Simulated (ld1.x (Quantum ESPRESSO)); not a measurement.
# A PAW potential for terbium, from input to tests

Do these settings give a usable potential? It is generated, then checked for transferability, scattering, ghosts and hardness.

Method: ld1.x (Quantum ESPRESSO) 7.5, LDA (PW92), scalar-relativistic.

**1. Settings**

Typed settings, in words:

* element: terbium (Tb, Z = 65)
* type: PAW
* frozen core: [Kr] 4d10
* valence charge: 19
* reference configuration: 4f9 5s2 5p6 5d0 6s0 6p0 (charge +2)
* partial waves: 5s (bound): rcut 1.70, rcutus 2.15 bohr; 6s (bound, empty): rcut 1.70, rcutus 2.15 bohr; 5p (bound): rcut 2.05, rcutus 2.75 bohr; 6p (bound, empty): rcut 2.05, rcutus 2.75 bohr; 5d (bound, empty): rcut 0.55, rcutus 0.75 bohr; 5d channel at 0.85 Ry: rcut 0.55, rcutus 0.75 bohr; 4f (bound): rcut 0.80, rcutus 1.10 bohr; 4f channel at -0.35 Ry: rcut 0.80, rcutus 1.10 bohr
* local potential: all-electron potential smoothed inside 1.30 bohr (lloc = -1)
* core correction: Bessel-smoothed model core inside 0.45 bohr
* augmentation charge: BESSEL, radius 0.55 bohr

**2. Generation**

Tb.in

```
 &input
   title='Tb', zed=65., rel=1, dft='PW', iswitch=3,
   config='[Xe] 4f9 5d0 6s0 6p0',
   nld=4, rlderiv=3.00, eminld=-7.0, emaxld=5.0, deld=0.02
 /
 &inputp
   pseudotype=3, lpaw=.true., tm=.true., lloc=-1, rcloc=1.30,
   nlcc=.true., new_core_ps=.true., rcore=0.45,
   which_augfun='BESSEL', rmatch_augfun=0.55,
   file_pseudopw='Tb.UPF', file_wfcaegen='ae.wfc', file_wfcncgen='nc.wfc', file_beta='beta', file_chi='chi', file_wfcusgen='us.wfc'
 /
8
5S  1  0   2.00   0.00  1.70  2.15  0.0
6S  2  0   0.00   0.00  1.70  2.15  0.0
5P  2  1   6.00   0.00  2.05  2.75  0.0
6P  3  1   0.00   0.00  2.05  2.75  0.0
5D  3  2   0.00   0.00  0.55  0.75  0.0
5D  3  2   0.00   0.85  0.55  0.75  0.0
4F  4  3   9.00   0.00  0.80  1.10  0.0
4F  4  3   0.00  -0.35  0.80  1.10  0.0
 &test
   configts(1)='4f9 5s2 5p6 5d0 6s0 6p0'
 /
```

Started as:

```sh
$ ld1.x < Tb.in > Tb.out
```

What the program wrote to Tb.out (without the banner and most projector matrices):

```text
     Program LD1 v.7.5
     --------------------------- All-electron run ----------------------------

     Tb
     scalar relativistic calculation

     atomic number is 65.00
     dft =PW   lsd =0 sic =0 latt =0  beta=0.20 tr2=1.0E-14
     Exchange-correlation= PW
                           (   1   4   0   0   0   0   0)
     mesh =1263 r(mesh) =  99.54529 a.u. xmin = -7.00 dx = 0.01250
     1 Ry =  13.60569312 eV, c = 137.03599908

     n l     nl                  e(Ry)          e(Ha)          e(eV)
     1 0     1S 1( 2.00)     -3809.2745     -1904.6373    -51827.8199
     2 0     2S 1( 2.00)      -632.3869      -316.1934     -8604.0619
     2 1     2P 1( 6.00)      -562.2763      -281.1381     -7650.1581
     3 0     3S 1( 2.00)      -141.0071       -70.5036     -1918.4996
     3 1     3P 1( 6.00)      -119.3871       -59.6935     -1624.3438
     4 0     4S 1( 2.00)       -28.7020       -14.3510      -390.5104
     4 1     4P 1( 6.00)       -21.5810       -10.7905      -293.6251
     3 2     3D 1(10.00)       -91.1612       -45.5806     -1240.3113
     5 0     5S 1( 2.00)        -4.5329        -2.2665       -61.6736
     5 1     5P 1( 6.00)        -2.8600        -1.4300       -38.9118
     4 2     4D 1(10.00)       -11.8075        -5.9038      -160.6498
     4 3     4F 1( 9.00)        -1.2589        -0.6294       -17.1280
     5 2     5D 1( 0.00)        -1.0113        -0.5057       -13.7597
     6 0     6S 1( 0.00)        -1.0537        -0.5269       -14.3366
     6 1     6P 1( 0.00)        -0.7286        -0.3643        -9.9125

     final scf error:  6.4E-15 reached in  25 iterations

     Etot =  -23401.101271 Ry,  -11700.550635 Ha, -318388.202628 eV

     Ekin =   25182.682690 Ry,   12591.341345 Ha,  342627.852689 eV
     Encl =  -57141.857167 Ry,  -28570.928583 Ha, -777454.573089 eV
     Eh   =    9053.729206 Ry,    4526.864603 Ha,  123182.261199 eV
     Exc  =    -495.656000 Ry,    -247.828000 Ha,   -6743.743428 eV

     normalization and overlap integrals

     s(1S/1S) =  1.000000  <r> =   0.0215  <r2> =    0.0006  r(max) =   0.0136
     s(2S/2S) =  1.000000  <r> =   0.0916  <r2> =    0.0099  r(max) =   0.0772
     s(2P/2P) =  1.000000  <r> =   0.0809  <r2> =    0.0080  r(max) =   0.0632
     s(3S/3S) =  1.000000  <r> =   0.2396  <r2> =    0.0656  r(max) =   0.2205
     s(3P/3P) =  1.000000  <r> =   0.2383  <r2> =    0.0658  r(max) =   0.2150
     s(4S/4S) =  1.000000  <r> =   0.5418  <r2> =    0.3315  r(max) =   0.5031
     s(4P/4P) =  1.000000  <r> =   0.5741  <r2> =    0.3751  r(max) =   0.5289
     s(3D/3D) =  1.000000  <r> =   0.2166  <r2> =    0.0551  r(max) =   0.1761
     s(5S/5S) =  1.000000  <r> =   1.3240  <r2> =    1.9743  r(max) =   1.1772
     s(5P/5P) =  1.000000  <r> =   1.5608  <r2> =    2.7683  r(max) =   1.3507
     s(4D/4D) =  1.000000  <r> =   0.6243  <r2> =    0.4527  r(max) =   0.5491
     s(4F/4F) =  1.000000  <r> =   0.8921  <r2> =    1.0793  r(max) =   0.5561
     s(5D/5D) =  1.000000  <r> =   2.4531  <r2> =    7.0313  r(max) =   1.9652
     s(6S/6S) =  1.000000  <r> =   3.3790  <r2> =   12.7731  r(max) =   3.0438
     s(6P/6P) =  1.000000  <r> =   4.1884  <r2> =   19.7034  r(max) =   3.7645

     ------------------------ End of All-electron run ------------------------

     --------------------- Generating PAW atomic setup --------------------

      Generating local potential from pseudized AE potential:
      Matching radius rcloc =   1.3000

      Local pseudo, rcloc= 1.285 Estimated cut-off energy=    14.72 Ry

      Computing core charge for nlcc:

       r > 0.46 : true rho core
      Core charge pseudized with two Bessel functions
      Integrated core pseudo-charge :  21.72
      Wfc-us  5S rcutus= 2.172  Estimated cut-off energy=    11.74 Ry
      Wfc-us  6S rcutus= 2.172  Estimated cut-off energy=    23.91 Ry
      Wfc-us  5P rcutus= 2.720  Estimated cut-off energy=    11.75 Ry
      Wfc-us  6P rcutus= 2.720  Estimated cut-off energy=    22.23 Ry
      Wfc-us  5D rcutus= 0.741  Estimated cut-off energy=   274.26 Ry
      Wfc-us  5D rcutus= 0.741  Estimated cut-off energy=   291.40 Ry
      Wfc-us  4F rcutus= 1.106  Estimated cut-off energy=   128.70 Ry
      Wfc-us  4F rcutus= 1.106  Estimated cut-off energy=   136.26 Ry

     Required augmentation: BESSEL   radius:    0.550000
     Suggested rho cutoff for augmentation: 500.00 Ry

     Estimated PAW energy = -711.749513 Ryd

     The PAW screened D coefficients
    13.37354     9.02873     0.00000     0.00000     0.00000     0.00000
     0.00000     0.00000
     9.02873     5.78298     0.00000     0.00000     0.00000     0.00000
     0.00000     0.00000
     0.00000     0.00000     0.24720     2.71851     0.00000     0.00000
     0.00000     0.00000
     0.00000     0.00000     2.71851     3.46945     0.00000     0.00000
     0.00000     0.00000
     0.00000     0.00000     0.00000     0.00000    -0.73422    -2.44551
     0.00000     0.00000
     0.00000     0.00000     0.00000     0.00000    -2.44551    -8.18700
     0.00000     0.00000
     0.00000     0.00000     0.00000     0.00000     0.00000     0.00000
    -4.25013    -2.40876
     0.00000     0.00000     0.00000     0.00000     0.00000     0.00000
    -2.40876    -1.35493

     The PAW descreened D coefficients (US)
    -9.69811    -9.61771     0.00000     0.00000     0.00000     0.00000
     0.00000     0.00000
    -9.61771    -7.09581     0.00000     0.00000     0.00000     0.00000
     0.00000     0.00000
     0.00000     0.00000    15.21306   -11.19363     0.00000     0.00000
     0.00000     0.00000
     0.00000     0.00000   -11.19363   -19.21640     0.00000     0.00000
     0.00000     0.00000
     0.00000     0.00000     0.00000     0.00000    -0.52965    -1.83389
     0.00000     0.00000
     0.00000     0.00000     0.00000     0.00000    -1.83389    -6.35111
     0.00000     0.00000
     0.00000     0.00000     0.00000     0.00000     0.00000     0.00000
    13.51773     8.54104
     0.00000     0.00000     0.00000     0.00000     0.00000     0.00000
     8.54104     5.40691

     ------------------- End of pseudopotential generation -------------------

     [... the all-electron block is printed once more ...]


     Computing logarithmic derivative in   2.98734

       Warning: n=3, l=2 expected 0 nodes, found 1
       Setting wfc to zero for this iteration
       (This warning will only be printed once per wavefunction)

       Zero norm: self consistency problem; state:  4 (l=  2, j=0.0)
     Computing logarithmic derivative in   2.98734
     Computing the partial wave expansion
     R is outside the sphere for l=    0 j= 0.00
     R is outside the sphere for l=    0 j= 0.00
     R is outside the sphere for l=    1 j= 0.00
     R is outside the sphere for l=    1 j= 0.00
     R is outside the sphere for l=    2 j= 0.00
     R is outside the sphere for l=    2 j= 0.00
     R is outside the sphere for l=    3 j= 0.00
     R is outside the sphere for l=    3 j= 0.00

     ---------------------- Testing the pseudopotential ----------------------

     Tb
     scalar relativistic calculation

     atomic number is 65.00   valence charge is 19.00
     dft = SLA  PW   NOGX NOGC   lsd =0 sic =0 latt =0  beta=0.20 tr2=1.0E-14
     mesh =1263 r(mesh) =  99.54529 xmin = -7.00 dx = 0.01250

     n l     nl             e AE (Ry)        e PS (Ry)    De AE-PS (Ry)
     4 3     4F   1( 9.00)       -1.25888       -1.25888       -0.00001
     1 0     5S   1( 2.00)       -4.53293       -4.53292       -0.00000
     2 1     5P   1( 6.00)       -2.85997       -2.85997        0.00000
     3 2     5D   1( 0.00)       -1.01132       -1.01132        0.00000
     2 0     6S   1( 0.00)       -1.05372       -1.05372        0.00000
     3 1     6P   1( 0.00)       -0.72856       -0.72857        0.00001

     eps = 2.6E-15  iter = 13

     Etot =  -23401.101271 Ry,  -11700.550635 Ha, -318388.202628 eV
     Etotps =  -711.749468 Ry,    -355.874734 Ha,   -9683.844838 eV

     Ekin =     493.902342 Ry,     246.951171 Ha,    6719.883700 eV
     Encl =    -936.420696 Ry,    -468.210348 Ha,  -12740.652628 eV
     Ehrt =     226.424901 Ry,     113.212450 Ha,    3080.667714 eV
     Ecxc =    -495.656014 Ry,    -247.828007 Ha,   -6743.743624 eV
     (Ecc =     -70.629370 Ry,     -35.314685 Ha,    -960.961535 eV)

     ---------------------- End of pseudopotential test ----------------------
```

Wall time 2.3 s (1 thread of Neoverse-V1, shared host). This counts the later configuration tests of the new file too.

All-electron and pseudo partial waves u(r) = r·R(r), from the program's wave files:

```tsv
r (bohr)	6p AE	6p PS	6s AE	6s PS
0.138	0.0928	0.0318	0.0985	0.2119
0.275	-0.0058	0.1211	-0.0131	0.4007
0.413	-0.1648	0.2544	-0.2027	0.5504
0.550	-0.1239	0.4085	-0.1080	0.6460
0.688	0.0147	0.5607	0.0906	0.6830
0.825	0.1508	0.6852	0.2486	0.6624
0.963	0.2453	0.7650	0.3245	0.5918
1.100	0.2892	0.7876	0.3224	0.4845
1.238	0.2898	0.7514	0.2632	0.3531
1.375	0.2573	0.6628	0.1691	0.2131
1.513	0.2015	0.5340	0.0565	0.0734
1.650	0.1316	0.3832	-0.0602	-0.0566
1.788	0.0535	0.2256	-0.1740	-0.1748
1.925	-0.0268	0.0778	-0.2779	-0.2788
2.062	-0.1061	-0.0519	-0.3695	-0.3696
2.200	-0.1823	-0.1602	-0.4478	-0.4478
2.338	-0.2529	-0.2467	-0.5117	-0.5117
2.475	-0.3164	-0.3156	-0.5613	-0.5613
2.613	-0.3730	-0.3730	-0.5982	-0.5982
2.750	-0.4216	-0.4216	-0.6229	-0.6229
2.888	-0.4629	-0.4629	-0.6372	-0.6372
3.025	-0.4964	-0.4964	-0.6421	-0.6421
3.162	-0.5230	-0.5230	-0.6394	-0.6394
3.300	-0.5431	-0.5431	-0.6299	-0.6299
3.438	-0.5571	-0.5571	-0.6150	-0.6150
3.575	-0.5655	-0.5655	-0.5960	-0.5960
```

**3. Testing the new file in other configurations**

Tb.test.in

```
 &input
   title='Tb', zed=65., rel=1, dft='PW', iswitch=2,
   config='[Xe] 4f9 5d0 6s0 6p0'
 /
 &test
   file_pseudo='Tb.UPF', nconf=10,
   configts(1)='4f9 5s2 5p6 5d0 6s0 6p0',
   configts(2)='4f9 5s2 5p6 5d0 6s2 6p0',
   configts(3)='4f9 5s2 5p6 5d0 6s1 6p0',
   configts(4)='4f8 5s2 5p6 5d0 6s0 6p0',
   configts(5)='4f8 5s2 5p6 5d1 6s1 6p0',
   configts(6)='4f9 5s2 5p6 5d0 6s0 6p1',
   configts(7)='4f9 5s2 5p6 5d0 6s1 6p1',
   configts(8)='4f9 5s1 5p6 5d0 6s2 6p0',
   configts(9)='4f9 5s2 5p6 5d0 6s0 6p0', lsdts(9)=1,
   configts(10)='4f9 5s2 5p6 5d0 6s2 6p0', lsdts(10)=1
 /
```

Started as:

```sh
$ ld1.x < Tb.test.in > Tb.test.out
```

Tb.test.out, the pseudopotential blocks, each with the warnings that came before it:

```text
     Warning: n=3, l=2 expected 0 nodes, found 1
     ---------------------- Testing the pseudopotential ----------------------

     Tb
     scalar relativistic calculation

     atomic number is 65.00   valence charge is 19.00
     dft =SLA  PW   NOGX NOGC   lsd =0 sic =0 latt =0  beta=0.20 tr2=1.0E-14
     mesh =1263 r(mesh) =  99.54529 xmin = -7.00 dx = 0.01250

     n l     nl             e AE (Ry)        e PS (Ry)    De AE-PS (Ry)
     4 3     4F   1( 9.00)       -1.25888       -1.25888       -0.00001
     1 0     5S   1( 2.00)       -4.53293       -4.53292       -0.00000
     2 1     5P   1( 6.00)       -2.85997       -2.85997        0.00000
     3 2     5D   1( 0.00)       -1.01132       -1.01132        0.00000
     2 0     6S   1( 0.00)       -1.05372       -1.05372        0.00000
     3 1     6P   1( 0.00)       -0.72856       -0.72857        0.00001

     eps = 5.8E-15  iter = 13

     Etot =  -23401.101271 Ry,  -11700.550635 Ha, -318388.202628 eV
     Etotps =  -711.749468 Ry,    -355.874734 Ha,   -9683.844840 eV

     Ekin =     493.902344 Ry,     246.951172 Ha,    6719.883725 eV
     Encl =    -936.420699 Ry,    -468.210349 Ha,  -12740.652658 eV
     Ehrt =     226.424901 Ry,     113.212450 Ha,    3080.667718 eV
     Ecxc =    -495.656014 Ry,    -247.828007 Ha,   -6743.743625 eV
     (Ecc =     -70.629370 Ry,     -35.314685 Ha,    -960.961535 eV)

     ---------------------- End of pseudopotential test ----------------------

     ---------------------- Testing the pseudopotential ----------------------

     Tb
     scalar relativistic calculation

     atomic number is 65.00   valence charge is 19.00
     dft =SLA  PW   NOGX NOGC   lsd =0 sic =0 latt =0  beta=0.20 tr2=1.0E-14
     mesh =1263 r(mesh) =  99.54529 xmin = -7.00 dx = 0.01250

     n l     nl             e AE (Ry)        e PS (Ry)    De AE-PS (Ry)
     4 3     4F   1( 9.00)       -0.23803       -0.24952        0.01149  !
     1 0     5S   1( 2.00)       -3.50048       -3.46936       -0.03112  !
     2 1     5P   1( 6.00)       -1.83372       -1.83533        0.00160
     3 2     5D   1( 0.00)       -0.10747       -0.10747        0.00000
     2 0     6S   1( 2.00)       -0.28310       -0.27902       -0.00407
     3 1     6P   1( 0.00)       -0.08967       -0.09056        0.00090

     eps = 9.7E-16  iter = 41

     Etot =  -23402.431423 Ry,  -11701.215712 Ha, -318406.300275 eV
     Etotps =  -713.068838 Ry,    -356.534419 Ha,   -9701.795782 eV
     dEtot_ae =      -1.330153 Ry
     dEtot_ps =      -1.319370 Ry,   Delta E=      -0.010783 Ry

     Ekin =     495.354031 Ry,     247.677015 Ha,    6739.634932 eV
     Encl =    -956.909532 Ry,    -478.454766 Ha,  -13019.417437 eV
     Ehrt =     244.721163 Ry,     122.360581 Ha,    3329.601041 eV
     Ecxc =    -496.234500 Ry,    -248.117250 Ha,   -6751.614318 eV
     (Ecc =     -70.629370 Ry,     -35.314685 Ha,    -960.961535 eV)

     ---------------------- End of pseudopotential test ----------------------

     ---------------------- Testing the pseudopotential ----------------------

     Tb
     scalar relativistic calculation

     atomic number is 65.00   valence charge is 19.00
     dft =SLA  PW   NOGX NOGC   lsd =0 sic =0 latt =0  beta=0.20 tr2=1.0E-14
     mesh =1263 r(mesh) =  99.54529 xmin = -7.00 dx = 0.01250

     n l     nl             e AE (Ry)        e PS (Ry)    De AE-PS (Ry)
     4 3     4F   1( 9.00)       -0.71087       -0.71456        0.00369
     1 0     5S   1( 2.00)       -3.97820       -3.95103       -0.02717  !
     2 1     5P   1( 6.00)       -2.30971       -2.30637       -0.00333
     3 2     5D   1( 0.00)       -0.53031       -0.53031        0.00000
     2 0     6S   1( 1.00)       -0.66182       -0.65474       -0.00708  !
     3 1     6P   1( 0.00)       -0.40709       -0.40336       -0.00373

     eps = 3.1E-15  iter = 49

     Etot =  -23401.963134 Ry,  -11700.981567 Ha, -318399.928875 eV
     Etotps =  -712.606258 Ry,    -356.303129 Ha,   -9695.502065 eV
     dEtot_ae =      -0.861863 Ry
     dEtot_ps =      -0.856790 Ry,   Delta E=      -0.005073 Ry

     Ekin =     494.987827 Ry,     247.493914 Ha,    6734.652474 eV
     Encl =    -947.744784 Ry,    -473.872392 Ha,  -12894.724694 eV
     Ehrt =     236.097541 Ry,     118.048771 Ha,    3212.270695 eV
     Ecxc =    -495.946842 Ry,    -247.973421 Ha,   -6747.700541 eV
     (Ecc =     -70.629370 Ry,     -35.314685 Ha,    -960.961535 eV)

     ---------------------- End of pseudopotential test ----------------------
```

7 tests gave no usable energy difference (4f8 5s2 5p6 5d0 6s0 6p0; 4f8 5s2 5p6 5d1 6s1 6p0; 4f9 5s2 5p6 5d0 6s0 6p1; 4f9 5s2 5p6 5d0 6s1 6p1; others); the test run stopped with "negative rho".

Excitation and ionisation energies from 4f9 5s2 5p6 5d0 6s0 6p0, with the error of the potential.

| valence configuration | charge | ΔE all-electron (eV) | error AE − PS (meV) |
| --- | --- | --- | --- |
| 4f9 5s2 5p6 5d0 6s2 6p0 | 0 | -18.098 | -147 |
| 4f9 5s2 5p6 5d0 6s1 6p0 | +1 | -11.726 | -69 |

**4. Scattering by logarithmic derivatives**

Taken from the files of the generation run. The phase is arctan(r·u′/u) with u = r·R, unwrapped, with energies in Ry. A pole is an energy at which the radial function vanishes at the test radius. The pseudo phase is shifted by a multiple of π to meet the all-electron one at the reference energy. Levels narrower than the energy grid can be missing from the poles. Left out: p, where the overlap operator is not positive , so their phases aren't trusted. The last column is the largest difference on the grid between −1 and +1 Ry.

```tsv
channel	radius (bohr)	reference (Ry)	poles AE	poles PS	window around the reference with phases within 0.05 rad (Ry)	largest difference near zero (rad)
s	2.99	-1.05	-4.50, 1.27	-5.99, -4.50, 1.30	-6.0 to 3.9	0.002
d	2.99	-1.01	-0.36, 4.87	-0.36, 4.87	the whole range	0.000
f	2.99	-1.26	-1.23, 2.38	-1.23, 2.38	the whole range	0.000
```

Phases (rad) along the scan:

```tsv
E (Ry)	s AE	s PS	f AE	f PS
-7.00	1.422	4.563	1.442	1.442
-6.48	1.413	4.554	1.436	1.436
-5.96	1.401	1.405	1.430	1.430
-5.44	1.385	1.385	1.423	1.423
-4.92	1.347	1.348	1.415	1.415
-4.40	-1.685	-1.685	1.406	1.406
-3.88	-1.771	-1.770	1.394	1.394
-3.36	-1.809	-1.809	1.380	1.380
-2.84	-1.856	-1.856	1.361	1.361
-2.32	-1.932	-1.931	1.335	1.335
-1.80	-2.083	-2.083	1.292	1.292
-1.28	-2.527	-2.527	-0.124	-0.124
-0.76	-3.767	-3.766	-1.915	-1.915
-0.24	-4.376	-4.375	-2.087	-2.087
0.28	-4.566	-4.565	-2.596	-2.596
0.80	-4.658	-4.657	-3.917	-3.917
1.32	-4.717	-4.715	-4.446	-4.446
1.84	-4.763	-4.760	-4.617	-4.618
2.36	-4.808	-4.802	-4.709	-4.709
2.88	-4.859	-4.849	-4.779	-4.779
3.40	-4.933	-4.912	-4.852	-4.852
3.92	-5.068	-5.015	-4.961	-4.962
4.44	-5.451	-5.248	-5.233	-5.238
4.96	-6.741	-6.061	-6.505	-6.526
```

**5. Cutoff and ghost test in a Bessel basis**

This step uses the generator's waves and projectors in a separate script. Basis: spherical Bessel functions vanishing at 20 bohr, q² up to the cutoff; potential fixed at the reference.

No cutoffs are read. The overlap operator is not positive in p (lowest eigenvalue -0.519), so the test is not defined there. Ghost test: ghost states, bound below the all-electron valence or empty levels of the same l: d at -160.1 eV, s at -81.5 eV (p not tested).

**6. Outcome**

```
                                                quantity                                                     value
                                                 cutoffs                                            not determined
                                            bound ghosts                           d at -160.07 eV, s at -81.51 eV
                            largest test error (AE − PS)  -147 meV, for 4f9 5s2 5p6 5d0 6s2 6p0 (7 tests unsolved)
largest phase difference near zero energy, channels read                                                 0.002 rad
         lowest eigenvalue of the overlap (Bessel basis)                                                -0.519 (p)
```

Close by lies the frozen 4d level (-160.6 eV). The overlap operator is not positive definite in p, so a plane-wave run would break down once the basis is large enough. By total energies transferability is poor: the largest error is 147 meV on 18.1 eV, for 4f9 5s2 5p6 5d0 6s2 6p0. The test run broke off, so later configurations gave nothing; the verdict rests on few tests. No cutoffs are read. Near zero energy the phases of the channels with partial waves that could be evaluated agree within 0.002 rad. The pseudo curves have a pole with no partner nearby in the atom's: s at -5.99 Ry. These are tests on the free atom; a crystal test is still owed.
